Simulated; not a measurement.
# doublet SnTe−: levels of theory compared

We compute a comparison of 6 runs (U-r2SCAN/STO-3G, U-revPBE/STO-3G, UB2PLYP/STO-3G, UB3LYP/STO-3G, UCAM-B3LYP/STO-3G, UCCSDT(Q)/STO-3G) of doublet SnTe−. 

The results are computed with an electronic-structure code.

### 1 The structure to begin with

SnTe−: 2 atoms, total charge -1, spin state doublet. SMILES of the parent species: `[Sn][Te]`. Geometry: relaxed at PBE0-D4/def2-TZVP. That shape belongs to the parent species and isn't relaxed for this state.

Bond lengths: Sn1–Te2 2.518 Å.

### 2 A single-point energy at U-r2SCAN/STO-3G (run 1)

Contents of job.yaml:

```yaml
crystal:
  periodic: [false, false, false]
  atoms:
    - symbol: Sn
      position_ang: [0.000000, 0.000000, 0.009440]
    - symbol: Te
      position_ang: [-0.000000, -0.000000, 2.527330]
basis:
  gaussian: {orbitals: STO-3G}
total_charge: -1
magnetization: {spin_polarized: true, initial_magnetization: 1}
hamiltonian: {xc: {name: r2SCAN}}
accuracy: high
```

Run with:

```console
$ dft run job.yaml --threads 1 --pin off --max-ram 3480MiB --events-out events.jsonl --progress --plain --runs-dir runs
```

Output:

```text
Warning: RAYON_NUM_THREADS=1 ignored (pool sized by the plan → 1); use --threads N
Functional definition: r2SCAN
  name "r2SCAN"
  parameter k0 = 0.174
  parameter k1 = 0.065
  parameter a1 = 4.9479
  exchange = r2scan_x(k0 = k0, k1 = k1, a1 = a1)
  correlation = r2scan_c
827 factors; integrals over basis functions are off by at most 4.7e-9 eV
mean field evaluation 1: about -340545.9304 eV, gradient 4.8e0 eV
mean field evaluation 2: about -340543.5862 eV, gradient 1.5e1 eV
mean field evaluation 4: about -340546.3189 eV, gradient 1.6e-1 eV
mean field evaluation 8: about -340546.3054 eV, gradient 5.9e-3 eV
mean field evaluation 16: about -340546.3054 eV, gradient 7.4e-7 eV
mean field evaluation 32: about -340546.3054 eV, gradient 6.6e-9 eV
mean field -340546.30543476 eV, -12514.8458941511 hartree, gradient 6.6e-9 eV, S^2 0.755496; 1 other end points of the search recorded, 0 dependent functions left out
reference -340546.30543549 eV, -12514.8458941778 hartree; 52, 51 occupied and 2, 3 virtual orbitals, 827 factors
Total energy: -340546.30543549 eV, -12514.8458941778 hartree
```

Wall time 15 s (1 thread of AMD EPYC 9R14 (Zen 4), shared host); peak memory 0.28 GiB.

### 3 The energy at U-revPBE/STO-3G (run 2)

Contents of in.yaml:

```yaml
crystal:
  periodic: [false, false, false]
  atoms:
    - {symbol: Sn, position_ang: [0.000000, 0.000000, 0.009440]}
    - {symbol: Te, position_ang: [-0.000000, -0.000000, 2.527330]}
basis:
  gaussian:
    orbitals: STO-3G
total_charge: -1
magnetization:
  spin_polarized: true
  initial_magnetization: 1
hamiltonian:
  xc: {name: revPBE}
accuracy: high
```

Run with:

```console
$ dft run in.yaml --threads 1 --pin off --max-ram 3480MiB --events-out events.jsonl --progress --plain --runs-dir runs
```

Output:

```text
Warning: RAYON_NUM_THREADS=1 ignored (pool sized by the plan → 1); use --threads N
Functional definition: revPBE
  name "revPBE"
  parameter kappa = 1.245
  parameter beta = 0.06672455060314922
  exchange = pbe_x(kappa = kappa, mu = beta*pi^2/3)
  correlation = pbe_c(beta = beta)
827 factors; integrals over basis functions are off by at most 4.7e-9 eV
mean field evaluation 1: about -340516.5887 eV, gradient 5.1e0 eV
mean field evaluation 2: about -340512.7419 eV, gradient 1.9e1 eV
mean field evaluation 4: about -340517.0028 eV, gradient 6.8e-1 eV
mean field evaluation 8: about -340517.0207 eV, gradient 3.1e-1 eV
mean field evaluation 16: about -340517.0276 eV, gradient 1.9e-8 eV
mean field evaluation 32: about -340513.0122 eV, gradient 2.6e0 eV
mean field -340517.02755584 eV, -12513.7699519459 hartree, gradient 9.2e-8 eV, S^2 0.754439; 1 other end points of the search recorded, 0 dependent functions left out
reference -340517.02755811 eV, -12513.7699520294 hartree; 52, 51 occupied and 2, 3 virtual orbitals, 827 factors
Total energy: -340517.02755811 eV, -12513.7699520294 hartree
```

Run time: 4.8 s. Hardware: 1 thread of AMD EPYC 9R14 (Zen 4), shared host; peak memory 0.17 GiB.

Run 3 isn't shown in full; the table further down has it.

### 4 The energy at UB3LYP/STO-3G (run 4)

Contents of in.yaml:

```yaml
crystal:
  periodic: [false, false, false]
  atoms:
    - {symbol: Sn, position_ang: [0.000000, 0.000000, 0.009440]}
    - {symbol: Te, position_ang: [-0.000000, -0.000000, 2.527330]}
basis:
  gaussian: {orbitals: STO-3G}
total_charge: -1
magnetization: {spin_polarized: true, initial_magnetization: 1}
hamiltonian: {xc: {name: B3LYP}}
accuracy: high
```

Run with:

```console
$ dft run in.yaml --threads 1 --pin off --max-ram 3480MiB --events-out events.jsonl --progress --plain --runs-dir runs
```

Output:

```text
Warning: RAYON_NUM_THREADS=1 ignored (pool sized by the plan → 1); use --threads N
Functional definition: B3LYP
  name "B3LYP"
  parameter a0 = 0.2
  parameter ax = 0.72
  parameter ac = 0.81
  exchange = (1 - a0 - ax)*slater_x + ax*b88_x + a0*exact_x
  correlation = (1 - ac)*vwn_rpa_c + ac*lyp_c
827 factors; integrals over basis functions are off by at most 4.7e-9 eV
mean field evaluation 1: about -340535.4081 eV, gradient 5.3e0 eV
mean field evaluation 2: about -340533.7906 eV, gradient 1.3e1 eV
mean field evaluation 4: about -340535.8919 eV, gradient 9.4e-2 eV
mean field evaluation 8: about -340535.8987 eV, gradient 1.5e-3 eV
mean field evaluation 16: about -340535.8703 eV, gradient 1.1e0 eV
mean field -340535.89869666 eV, -12514.4634535799 hartree, gradient 2.8e-8 eV, S^2 0.753312; 1 other end points of the search recorded, 0 dependent functions left out
reference -340535.89872443 eV, -12514.4634546002 hartree; 52, 51 occupied and 2, 3 virtual orbitals, 827 factors
Total energy: -340535.89872443 eV, -12514.4634546002 hartree
```

Run time: 5.4 s. Hardware: 1 thread of AMD EPYC 9R14 (Zen 4), shared host; peak memory 0.3 GiB.

Run 5 isn't shown in full; the table further down has it.

### 5 The energy at UCCSDT(Q)/STO-3G (run 6)

Contents of in.yaml:

```yaml
crystal:
  periodic: [false, false, false]
  atoms:
    - symbol: Sn
      position_ang: [0.000000, 0.000000, 0.009440]
    - symbol: Te
      position_ang: [-0.000000, -0.000000, 2.527330]
basis:
  gaussian: {orbitals: STO-3G}
scf: {omitted_lower_state_checks: [cluster_reference, increment]}
magnetization: {spin_polarized: true, initial_magnetization: 1}
correlation: {method: ccsdt_q, frozen_orbitals: {Sn: 18, Te: 18}}
total_charge: -1
accuracy: high
```

Run with:

```console
$ dft run in.yaml --threads 1 --pin off --max-ram 3480MiB --events-out events.jsonl --progress --plain --runs-dir runs
```

Output, cut to the lines that bear on the results:

```text
Warning: RAYON_NUM_THREADS=1 ignored (pool sized by the plan → 1); use --threads N
Functional definition: HF
  name "HF"
[...]
827 factors; integrals over basis functions are off by at most 4.7e-9 eV
[...]
mean field -340423.32461727 eV, -12510.3264324675 hartree, gradient 3.0e-8 eV, S^2 0.768822; 10 other end points of the search recorded, 0 dependent functions left out
36 core orbitals not correlated: weight in the atoms' cores, before any rotation towards them, 1.000 or more for the frozen orbitals, at most 0.000 for the correlated occupied ones
reference -340423.32461727 eV, -12510.3264324675 hartree; 16, 15 occupied and 2, 3 virtual orbitals, 827 factors
second order -0.72944935 eV of doubles, -0.00000000 eV of singles
cycle   1  -0.83884299 eV  change   -1.1e-1 eV  update   8.5e-2
[...]
cycle  26  -1.04850233 eV  change   2.6e-10 eV  update   3.3e-9
perturbative correction -0.00033908 eV, -0.0000124609 hartree
Total energy: -340424.37345867 eV, -12510.3649766783 hartree
Checks for a lower state left out: cluster_reference, increment
```

Run time: 12 s. Hardware: 1 thread of AMD EPYC 9R14 (Zen 4), shared host; peak memory 0.45 GiB.

### 6 Overview of the runs

| run | level | frozen core orbitals | energy (Eh) | ⟨S²⟩ | wall time |
| --- | --- | --- | --- | --- | --- |
| 1 | U-r2SCAN/STO-3G | – | -12514.845894 | 0.755 | 15 s |
| 2 | U-revPBE/STO-3G | – | -12513.769952 | 0.754 | 4.8 s |
| 3 | UB2PLYP/STO-3G | 36 | -12513.497424 | 0.757 | 5.1 s |
| 4 | UB3LYP/STO-3G | – | -12514.463455 | 0.753 | 5.4 s |
| 5 | UCAM-B3LYP/STO-3G | – | -12514.862308 | 0.754 | 4.8 s |
| 6 | UCCSDT(Q)/STO-3G | 36 | -12510.364977 | 0.769 | 12 s |

### 7 What came out

```
                                           quantity            value
                                run 6: total energy  -12510.36498 Eh
run 6: correlation energy (36 core orbitals frozen)        -38.5 mEh
           run 6: ⟨S²⟩ of the reference determinant            0.769
                               run 6: T1 diagnostic            0.015
```

**Reading.** Totals of different functionals can't be ranked against each other. In runs 1, 2, 3, 4, 5, 6 the basis is minimal, so dipoles, gaps and forces are rough. In runs 1, 2, 3, 4, 5, 6 relativity is left out where basis or elements ask for it. All runs together took 47 s, the longest 15 s.
